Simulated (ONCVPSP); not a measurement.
# Mo: generating and testing an ONCV potential

Do these settings give a usable potential? It is generated, then checked for transferability, scattering, ghosts and hardness.

Method: ONCVPSP 4.0.1.1 (patched build), LDA (Perdew-Wang 92), scalar-relativistic.

## (1) Starting point

The settings as typed:

- element: molybdenum (Mo, Z = 42)
- type: optimised norm-conserving Vanderbilt (ONCV)
- frozen core: [Ar] 3d10
- valence charge: 14
- reference configuration: 4s2 4p6 4d5 5s1
- partial waves: 4s+5s: rc 1.90 bohr, ncon 5, nbas 8, qcut 4.9 1/bohr, 3 projectors, debl 3.4 Ha; 4p: rc 1.20 bohr, ncon 4, nbas 7, qcut 6.4 1/bohr, 3 projectors, debl 0.9 Ha; 4d: rc 1.75 bohr, ncon 4, nbas 7, qcut 5.9 1/bohr, 3 projectors, debl 4 Ha
- local potential: polynomial inside 1.00 bohr (lpopt 5, dvloc0 4 Ha)
- core correction: Teter function, fcfact 2, rcfact 1.6

## (2) Generating the potential

Mo.dat reads:

```
# ATOM AND REFERENCE CONFIGURATION
# atsym  z   nc   nv     iexc    psfile
  Mo 42.00    6    4  -001012      upf
#
#   n    l    f
    1    0    2.00
    2    0    2.00
    2    1    6.00
    3    0    2.00
    3    1    6.00
    3    2   10.00
    4    0    2.00
    4    1    6.00
    4    2    5.00
    5    0    1.00
#
# PSEUDOPOTENTIAL AND OPTIMIZATION
# lmax
    2
#
#   l,   rc,      ep,       ncon, nbas, qcut
    0    1.90    0.00    5    8    4.90
    1    1.20    0.00    4    7    6.40
    2    1.75    0.00    4    7    5.90
#
# LOCAL POTENTIAL
# lloc, lpopt,  rc(5),   dvloc0
    4    5    1.00    4.00
#
# VANDERBILT-KLEINMAN-BYLANDER PROJECTORs
# l, nproj, debl
    0    3    3.40
    1    3    0.90
    2    3    4.00
#
# MODEL CORE CHARGE
# icmod, fcfact, rcfact
    3    2.00    1.60
#
# LOG DERIVATIVE ANALYSIS
# epsh1, epsh2, depsh
   -4.00    5.00    0.02
#
# OUTPUT GRID
# rlmax, drl
    6.00    0.01
#
# TEST CONFIGURATIONS
# ncnf
    4
# nvcnf
#   n    l    f
    4
    4    0    2.00
    4    1    6.00
    4    2    5.00
    5    0    0.00
#
    4
    4    0    2.00
    4    1    6.00
    4    2    4.00
    5    0    0.00
#
    4
    4    0    2.00
    4    1    6.00
    4    2    3.00
    5    0    0.00
#
    5
    4    0    2.00
    4    1    6.00
    4    2    4.00
    5    0    1.00
    5    1    1.00
#
```

The run is started by

```sh
$ oncvpsp.x < Mo.dat > Mo.out
```

What the program wrote to Mo.out (without the consistency checks and plot data):

```text
ONCVPSP  (Optimized Norm-Conservinng Vanderbilt PSeudopotential)
scalar-relativistic version 4.0.1.1, modified

#   n    l    f        energy (Ha)
    1    0    2.00    -7.2745945E+02
    2    0    2.00    -1.0276783E+02
    2    1    6.00    -9.1942057E+01
    3    0    2.00    -1.7471346E+01
    3    1    6.00    -1.3923987E+01
    3    2   10.00    -8.1328390E+00
    4    0    2.00    -2.3675632E+00
    4    1    6.00    -1.4181508E+00
    4    2    5.00    -1.4452442E-01
    5    0    1.00    -1.5883059E-01

Reference configufation results
  iterations    26
  all-electron total energy (Ha)   -4.04441928D+03

Begin loop to  construct optimized pseudo wave functions
and semi-local pseudopoentials for all angular momenta

   Wellstate for l =  0  n =  7
     eigenvalue =   3.2412
     asymptotic potential =   3.7412
     half-point radius =  3.5929

Calculating optimized projector #   1

 for l=   0

    Fraction of norm inside rc  0.964590
    Optimizing pswf for qcut=   4.91 a_B^-1,  ecut=  12.04 Ha
    Residual kinetic energy error=  2.05D-03 Ha

    Energy error per electron        Cutoff
         Ha          eV             Ha
         0.01000     0.27211        7.93
         0.00100     0.02721       20.71
         0.00010     0.00272       43.82
         0.00001     0.00027       50.68

Calculating optimized projector #   2

 for l=   0

    Fraction of norm inside rc  0.066222
    Optimizing pswf for qcut=   4.91 a_B^-1,  ecut=  12.04 Ha
    Residual kinetic energy error=  8.67D-04 Ha

    Energy error per electron        Cutoff
         Ha          eV             Ha
         0.01000     0.27211        3.79
         0.00100     0.02721       11.67
         0.00010     0.00272       29.55
         0.00001     0.00027       53.43

Calculating optimized projector #   3

 for l=   0

    Fraction of norm inside rc  0.123365
    Optimizing pswf for qcut=   4.91 a_B^-1,  ecut=  12.04 Ha
    Residual kinetic energy error=  1.03D-02 Ha

    Energy error per electron        Cutoff
         Ha          eV             Ha
         0.01000     0.27211       12.10
         0.00100     0.02721       26.43
         0.00010     0.00272       55.61
         0.00001     0.00027       69.53

WARNING wellstate: negative energy specified for n= 5 l=  1
WARNING scattering state with energy  0.25000000
WARNING will be used for the first projector

   Wellstate for l =  1  n =  5
     eigenvalue =   0.2500
     asymptotic potential =   0.7500
     half-point radius =  3.9387

   Wellstate for l =  1  n =  6
     eigenvalue =   1.1500
     asymptotic potential =   1.6500
     half-point radius =  4.3478

Calculating optimized projector #   1

 for l=   1

    Fraction of norm inside rc  0.511563
    Optimizing pswf for qcut=   6.38 a_B^-1,  ecut=  20.38 Ha
    Residual kinetic energy error=  8.11D-03 Ha

    Energy error per electron        Cutoff
         Ha          eV             Ha
         0.01000     0.27211       19.10
         0.00100     0.02721       78.30
         0.00010     0.00272      100.27
         0.00001     0.00027      119.27

Calculating optimized projector #   2

 for l=   1

    Fraction of norm inside rc  0.066423
    Optimizing pswf for qcut=   6.38 a_B^-1,  ecut=  20.38 Ha
    Residual kinetic energy error=  1.87D-03 Ha

    Energy error per electron        Cutoff
         Ha          eV             Ha
         0.01000     0.27211        8.17
         0.00100     0.02721       23.57
         0.00010     0.00272       83.12
         0.00001     0.00027      140.74

Calculating optimized projector #   3

 for l=   1

    Fraction of norm inside rc  0.049624
    Optimizing pswf for qcut=   6.38 a_B^-1,  ecut=  20.38 Ha
    Residual kinetic energy error=  2.04D-03 Ha

    Energy error per electron        Cutoff
         Ha          eV             Ha
         0.01000     0.27211        8.68
         0.00100     0.02721       23.67
         0.00010     0.00272       68.02
         0.00001     0.00027      157.65

   Wellstate for l =  2  n =  7
     eigenvalue =   3.8555
     asymptotic potential =   4.3555
     half-point radius =  3.7972

   Wellstate for l =  2  n =  8
     eigenvalue =   7.8555
     asymptotic potential =   8.3555
     half-point radius =  3.3066

Calculating optimized projector #   1

 for l=   2

    Fraction of norm inside rc  0.485551
    Optimizing pswf for qcut=   5.91 a_B^-1,  ecut=  17.47 Ha
    Residual kinetic energy error=  9.34D-04 Ha

    Energy error per electron        Cutoff
         Ha          eV             Ha
         0.01000     0.27211       13.20
         0.00100     0.02721       17.42
         0.00010     0.00272       46.97
         0.00001     0.00027       57.74

Calculating optimized projector #   2

 for l=   2

    Fraction of norm inside rc  0.095225
    Optimizing pswf for qcut=   5.91 a_B^-1,  ecut=  17.47 Ha
    Residual kinetic energy error=  7.46D-03 Ha

    Energy error per electron        Cutoff
         Ha          eV             Ha
         0.01000     0.27211       16.78
         0.00100     0.02721       24.28
         0.00010     0.00272       62.60
         0.00001     0.00027       74.59

Calculating optimized projector #   3

 for l=   2

    Fraction of norm inside rc  0.097619
    Optimizing pswf for qcut=   5.91 a_B^-1,  ecut=  17.47 Ha
    Residual kinetic energy error=  4.06D-02 Ha

    Energy error per electron        Cutoff
         Ha          eV             Ha
         0.01000     0.27211       21.04
         0.00100     0.02721       27.97
         0.00010     0.00272       56.04
         0.00001     0.00027       94.23

Construct Vanderbilt / Kleinmman-Bylander projectors

B matrix Hermiticity error, ll=   0
   1   2    1.8925E-04
   1   3    5.9243E-04
   2   3   -1.4081E-04

  Orthonormal projector coefficients  1.6958E+01  6.1040E+00  1.4289E+00

B matrix Hermiticity error, ll=   1
   1   2    1.8240E-04
   1   3   -2.6311E-04
   2   3    3.8992E-05

  Orthonormal projector coefficients -1.2195E+02  9.4553E+00  2.6020E+00

B matrix Hermiticity error, ll=   2
   1   2    2.4345E-04
   1   3   -2.5500E-04
   2   3    2.6106E-04

  Orthonormal projector coefficients  2.9291E+02 -4.3018E+00  2.5517E+00

Model core correction analysis
  based on d2Exc/dn_idn_j

d2excae - all-electron derivatives

   -3.098014D-02   -2.789254D-02   -1.466273D-02   -2.030657D-03
   -2.789270D-02   -2.643146D-02   -1.604415D-02   -2.748022D-03
   -1.466295D-02   -1.604426D-02   -1.691805D-02   -1.103924D-02
   -2.030663D-03   -2.747903D-03   -1.103537D-02   -2.519531D-02

d2excps - pseudofunction derivatives with no core correction

   -4.405365D-02   -3.285100D-02   -1.573408D-02   -3.207192D-03
   -3.285203D-02   -3.120346D-02   -1.789874D-02   -3.084911D-03
   -1.573450D-02   -1.789896D-02   -1.777304D-02   -1.109380D-02
   -3.207646D-03   -3.084815D-03   -1.108993D-02   -2.529648D-02

rms 2nd derivative error    3.998352E-03

rmatch, rhocmatch    0.7621   10.7704

Teter function model core charge with specified parameters

d2excps - pseudofunction derivatives with core correction

   -3.214479D-02   -2.721959D-02   -1.403998D-02   -2.311998D-03
   -2.721961D-02   -2.734768D-02   -1.653405D-02   -2.731396D-03
   -1.404007D-02   -1.653413D-02   -1.723032D-02   -1.100194D-02
   -2.312008D-03   -2.731271D-03   -1.099807D-02   -2.522404D-02

rms 2nd derivative error    5.372099E-04

Pseudoatom total energy  -68.518366

Diagnostic tests using Vanderbilt-Kleinman-Bylander pseudopotentials
  1 or more projectors used as specified by nproj input data

   l    rcore       rmatch      e in        delta e   norm test  slope test

   0   1.9031635   1.9609476  -2.3675632   0.0000018   1.0001587   1.0001469
   0   1.9031635   1.9609476  -0.1588306   0.0000019   1.0000266   1.0000215
   0   1.9031635   1.9609476   3.2411694   0.0000206   1.0003169   1.0003169

   1   1.2006919   1.2371475  -1.4181508  -0.0000195   1.0001281   1.0001752
   1   1.2006919   1.2371475   0.2500000   0.0000067   1.0003378   1.0003378
   1   1.2006919   1.2371475   1.1500000   0.0000063   1.0004019   1.0004019

   2   1.7502672   1.8034092  -0.1445244   0.0000010   1.0000868   1.0000907
   2   1.7502672   1.8034092   3.8554756   0.0001578   1.0001258   1.0001258
   2   1.7502672   1.8034092   7.8554756  -0.0000253   1.0006501   1.0006501

 Testing for bound ghosts
   n   l    E NL Schr. Eq   E Basis Diag.   E Cutoff

   1   0       -2.367561       -2.367558     96.94
   2   0       -0.158829       -0.118902     96.94

       1                      -15.787154    209.26  WARNING - GHOST(-)
   2   1       -1.418170       -1.415817    209.26

   3   2       -0.144523       -0.136147    112.26

 Testing for highly-localized positive-energy ghosts
       l    <radius>/rc     E Basis Diag.   E Cutoff

       0        0.904845       12.435106     96.94  WARNING - GHOST(+)

       2        0.395043      319.935514    112.26  WARNING - GHOST(+)

Test configuration 0

   n   l     f        eae           eps        diff
   1   0  2.0000 -727.45945105
   2   0  2.0000 -102.76783304
   2   1  6.0000  -91.94205732
   3   0  2.0000  -17.47134622
   3   1  6.0000  -13.92398728
   3   2 10.0000   -8.13283902
   4   0  2.0000   -2.36756320   -2.36756137    1.83D-06
   4   1  6.0000   -1.41815083   -1.41817038   -1.95D-05
   4   2  5.0000   -0.14452442   -0.14452339    1.03D-06
   5   0  1.0000   -0.15883059   -0.15882870    1.89D-06

    Total energies and differences
      AE_ref= -4.04441928D+03  AE_tst= -4.04441928D+03  dif=  0.00D+00
      PS_ref= -6.85183657D+01  PS_tst= -6.85183657D+01  dif= -1.56D-13
      PSP excitation error=  1.56D-13

Test configuration 1

   n   l     f        eae           eps        diff
   1   0  2.0000 -727.71109662
   2   0  2.0000 -103.01559804
   2   1  6.0000  -92.19009425
   3   0  2.0000  -17.72022249
   3   1  6.0000  -14.17284827
   3   2 10.0000   -8.38138147
   4   0  2.0000   -2.61900844   -2.62032026   -1.31D-03
   4   1  6.0000   -1.67066801   -1.67107209   -4.04D-04
   4   2  5.0000   -0.39170803   -0.39168832    1.97D-05

    Total energies and differences
      AE_ref= -4.04441928D+03  AE_tst= -4.04415550D+03  dif=  2.64D-01
      PS_ref= -6.85183657D+01  PS_tst= -6.82544885D+01  dif=  2.64D-01
      PSP excitation error= -9.35D-05

Test configuration 2

   n   l     f        eae           eps        diff
   1   0  2.0000 -728.14659595
   2   0  2.0000 -103.45544165
   2   1  6.0000  -92.62956631
   3   0  2.0000  -18.15775274
   3   1  6.0000  -14.61036340
   3   2 10.0000   -8.81934095
   4   0  2.0000   -3.04557726   -3.04647970   -9.02D-04
   4   1  6.0000   -2.09099591   -2.09119391   -1.98D-04
   4   2  4.0000   -0.77384538   -0.77381028    3.51D-05

    Total energies and differences
      AE_ref= -4.04441928D+03  AE_tst= -4.04357849D+03  dif=  8.41D-01
      PS_ref= -6.85183657D+01  PS_tst= -6.76774960D+01  dif=  8.41D-01
      PSP excitation error= -7.80D-05

Test configuration 3

   n   l     f        eae           eps        diff
   1   0  2.0000 -728.66601074
   2   0  2.0000 -103.98161505
   2   1  6.0000  -93.15524050
   3   0  2.0000  -18.67785828
   3   1  6.0000  -15.13042483
   3   2 10.0000   -9.34027545
   4   0  2.0000   -3.54196536   -3.54237973   -4.14D-04
   4   1  6.0000   -2.57763578   -2.57722246    4.13D-04
   4   2  3.0000   -1.21686539   -1.21648568    3.80D-04

    Total energies and differences
      AE_ref= -4.04441928D+03  AE_tst= -4.04258764D+03  dif=  1.83D+00
      PS_ref= -6.85183657D+01  PS_tst= -6.66867763D+01  dif=  1.83D+00
      PSP excitation error=  5.06D-05

Test configuration 4

   n   l     f        eae           eps        diff
   1   0  2.0000 -727.61185797
   2   0  2.0000 -102.92655608
   2   1  6.0000  -92.10020003
   3   0  2.0000  -17.62849038
   3   1  6.0000  -14.08112416
   3   2 10.0000   -8.29048301
   4   0  2.0000   -2.51706440   -2.51613458    9.30D-04
   4   1  6.0000   -1.56268516   -1.56241967    2.65D-04
   4   2  4.0000   -0.25946868   -0.25949623   -2.76D-05
   5   0  1.0000   -0.21829758   -0.21824561    5.20D-05
   5   1  1.0000   -0.08168211   -0.08168530   -3.19D-06

    Total energies and differences
      AE_ref= -4.04441928D+03  AE_tst= -4.04428100D+03  dif=  1.38D-01
      PS_ref= -6.85183657D+01  PS_tst= -6.83801233D+01  dif=  1.38D-01
      PSP excitation error=  3.73D-05
```

It took 4.9 s on 1 thread of Intel Xeon 6975P-C, shared host.

The projector energies used in the p channel were -1.418, 0.250, 1.150 Ha; the program set a typed value aside.

All-electron and pseudo partial waves u(r) = r·R(r), from the program's wave files:

| r (bohr) | 4p AE | 4p PS | 4s AE | 4s PS |
| --- | --- | --- | --- | --- |
| 0.095 | 0.3214 | 0.0143 | 0.3777 | 0.1370 |
| 0.190 | -0.1776 | 0.0595 | -0.0753 | 0.2738 |
| 0.285 | -0.5178 | 0.1382 | -0.5594 | 0.4083 |
| 0.380 | -0.4619 | 0.2450 | -0.5242 | 0.5367 |
| 0.475 | -0.1777 | 0.3678 | -0.1741 | 0.6537 |
| 0.570 | 0.1695 | 0.4976 | 0.2522 | 0.7549 |
| 0.665 | 0.4844 | 0.6322 | 0.6211 | 0.8374 |
| 0.760 | 0.7275 | 0.7679 | 0.8837 | 0.9007 |
| 0.855 | 0.8913 | 0.8903 | 1.0375 | 0.9446 |
| 0.950 | 0.9834 | 0.9777 | 1.0999 | 0.9688 |
| 1.045 | 1.0177 | 1.0160 | 1.0943 | 0.9714 |
| 1.140 | 1.0089 | 1.0088 | 1.0429 | 0.9507 |
| 1.235 | 0.9703 | 0.9701 | 0.9638 | 0.9064 |
| 1.330 | 0.9124 | 0.9123 | 0.8706 | 0.8411 |
| 1.425 | 0.8435 | 0.8434 | 0.7728 | 0.7607 |
| 1.520 | 0.7697 | 0.7696 | 0.6768 | 0.6732 |
| 1.615 | 0.6952 | 0.6951 | 0.5865 | 0.5857 |
| 1.710 | 0.6227 | 0.6226 | 0.5038 | 0.5037 |
| 1.805 | 0.5541 | 0.5540 | 0.4298 | 0.4297 |
| 1.900 | 0.4903 | 0.4903 | 0.3646 | 0.3645 |
| 1.995 | 0.4320 | 0.4319 | 0.3077 | 0.3077 |
| 2.090 | 0.3792 | 0.3791 | 0.2588 | 0.2587 |
| 2.185 | 0.3318 | 0.3317 | 0.2168 | 0.2168 |
| 2.280 | 0.2895 | 0.2895 | 0.1812 | 0.1811 |
| 2.375 | 0.2521 | 0.2520 | 0.1510 | 0.1510 |
| 2.470 | 0.2191 | 0.2190 | 0.1256 | 0.1256 |

Densities times 4π (e/bohr³); a dash where the program caps the true core:

| r (bohr) | pseudo valence | true core | model core |
| --- | --- | --- | --- |
| 0.095 | 4.495 | – | 21.13 |
| 0.285 | 5.799 | – | 18.11 |
| 0.475 | 8.048 | – | 13.24 |
| 0.665 | 9.916 | 27.83 | 8.166 |
| 0.855 | 10.87 | 4.292 | 4.176 |
| 1.045 | 9.486 | 0.652 | 1.717 |
| 1.235 | 6.567 | 0.1013 | 0.537 |
| 1.425 | 4.024 | 0.0163 | 0.1142 |
| 1.615 | 2.373 | 0.002715 | 0.01209 |
| 1.805 | 1.416 | 0.0004644 | 4.544e-05 |
| 1.995 | 0.8748 | 8.163e-05 | 0.000438 |
| 2.185 | 0.5643 | 1.466e-05 | 0.0002308 |
| 2.375 | 0.3803 | 2.693e-06 | 9.502e-06 |

## (3) The configuration tests of the same run

The tests as a table, with energies relative to 4s2 4p6 4d5 5s1.

| valence configuration | charge | ΔE all-electron (eV) | error AE − PS (meV) |
| --- | --- | --- | --- |
| 4s2 4p6 4d5 5s0 | +1 | 7.178 | -2.5 |
| 4s2 4p6 4d4 5s0 | +2 | 22.879 | -2.1 |
| 4s2 4p6 4d3 5s0 | +3 | 49.841 | +1.4 |
| 4s2 4p6 4d4 5s1 5p1 | 0 | 3.763 | +1.0 |

## (4) Scattering by logarithmic derivatives

Taken from the files of the generation run. The phase is arctan(r·R′/R) of the radial function R, unwrapped, with energies in Ha. A pole is an energy at which the radial function vanishes at the test radius. The pseudo phase is shifted by a multiple of π to meet the all-electron one at the reference energy. Levels narrower than the energy grid can be missing from the poles. The last column is the largest difference on the grid between −0.5 and +0.5 Ha.

| channel | radius (bohr) | reference (Ha) | poles AE | poles PS | window around the reference with phases within 0.05 rad (Ha) | largest difference near zero (rad) |
| --- | --- | --- | --- | --- | --- | --- |
| s | 1.93 | -0.16 | -2.13, 4.51 | -2.13, 4.51 | the whole range | 0.000 |
| p | 1.22 | -1.42 | 2.85 | 2.85 | the whole range | 0.000 |
| d | 1.77 | -0.14 | 1.15 | 1.15 | the whole range | 0.000 |

Phases (rad) along the scan:

| E (Ha) | d AE | d PS | p AE | p PS |
| --- | --- | --- | --- | --- |
| -3.98 | 1.303 | 1.303 | 0.663 | 0.663 |
| -3.50 | 1.276 | 1.276 | 0.416 | 0.416 |
| -3.02 | 1.240 | 1.241 | 0.067 | 0.067 |
| -2.54 | 1.189 | 1.190 | -0.340 | -0.340 |
| -2.06 | 1.109 | 1.109 | -0.694 | -0.694 |
| -1.58 | 0.965 | 0.966 | -0.946 | -0.946 |
| -1.10 | 0.641 | 0.642 | -1.116 | -1.116 |
| -0.62 | -0.179 | -0.179 | -1.234 | -1.234 |
| -0.14 | -1.006 | -1.006 | -1.318 | -1.318 |
| 0.34 | -1.340 | -1.340 | -1.382 | -1.382 |
| 0.82 | -1.498 | -1.498 | -1.432 | -1.432 |
| 1.30 | -1.600 | -1.599 | -1.473 | -1.473 |
| 1.78 | -1.684 | -1.684 | -1.508 | -1.508 |
| 2.26 | -1.775 | -1.775 | -1.538 | -1.538 |
| 2.74 | -1.899 | -1.899 | -1.565 | -1.565 |
| 3.22 | -2.124 | -2.124 | -1.590 | -1.590 |
| 3.70 | -2.677 | -2.677 | -1.614 | -1.614 |
| 4.18 | -3.659 | -3.658 | -1.637 | -1.637 |
| 4.66 | -4.177 | -4.176 | -1.661 | -1.661 |

## (5) Plane-wave cutoff and ghosts

From the same output: the cutoffs (Ha) at which the residual kinetic energy of the hardest occupied pseudo-wave falls to 1 and 0.1 mHa per electron are 78 Ha and 100 Ha.

The program's own ghost test: GHOST(-) flagged for p at -429.6 eV; GHOST(+) flagged for s at 338.4 eV, d at 8705.9 eV.

Cutoff (Ha) at which the first wave of each channel reaches a given error (Ha per electron):

| error | s | p | d |
| --- | --- | --- | --- |
| 1.0e-02 | 7.9 | 19.1 | 13.2 |
| 3.2e-03 | 11.0 | 38.2 | 15.3 |
| 1.0e-03 | 20.7 | 78.3 | 17.4 |
| 3.2e-04 | 38.5 | 91.3 | 27.1 |
| 1.0e-04 | 43.8 | 100.3 | 47.0 |
| 3.2e-05 | 47.4 | 107.3 | 53.3 |
| 1.0e-05 | 50.7 | 119.3 | 57.7 |

## (6) Summary of results

| quantity | value |
| --- | --- |
| cutoffs for 1 and 0.1 mHa per electron, occupied waves | 78 Ha and 100 Ha |
| bound ghosts | p at -429.59 eV |
| GHOST(+) flags | s at 338 eV (1 near or above the test basis's cutoff) |
| largest test error (AE − PS) | -2.5 meV, for 4s2 4p6 4d5 5s0 |
| largest phase difference near zero energy, channels read | 0.000 rad |
| rms error of d²Exc/dn², without and with the model core | 4.00 and 0.54 mHa |
| projector energies reset by the program | p: -1.418, 0.250, 1.150 Ha |

**Reading.** It has a bound ghost (p), a state that the atom doesn't have, and that rules the file out. By total energies transferability is very good: the largest error is 2.5 meV on 7.2 eV, for 4s2 4p6 4d5 5s0. Atomic tests can pass in spite of a ghost, since they solve only for the levels asked. The potential is very hard: the looser tolerance needs 78 Ha. At the looser tolerance the 4p wave is the slowest; 4s needs 21 Ha. Near zero energy the phases of the channels with partial waves agree within 0.001 rad. The program also flags highly localised states, GHOST(+) (s). All of this concerns the isolated atom, not yet a solid.
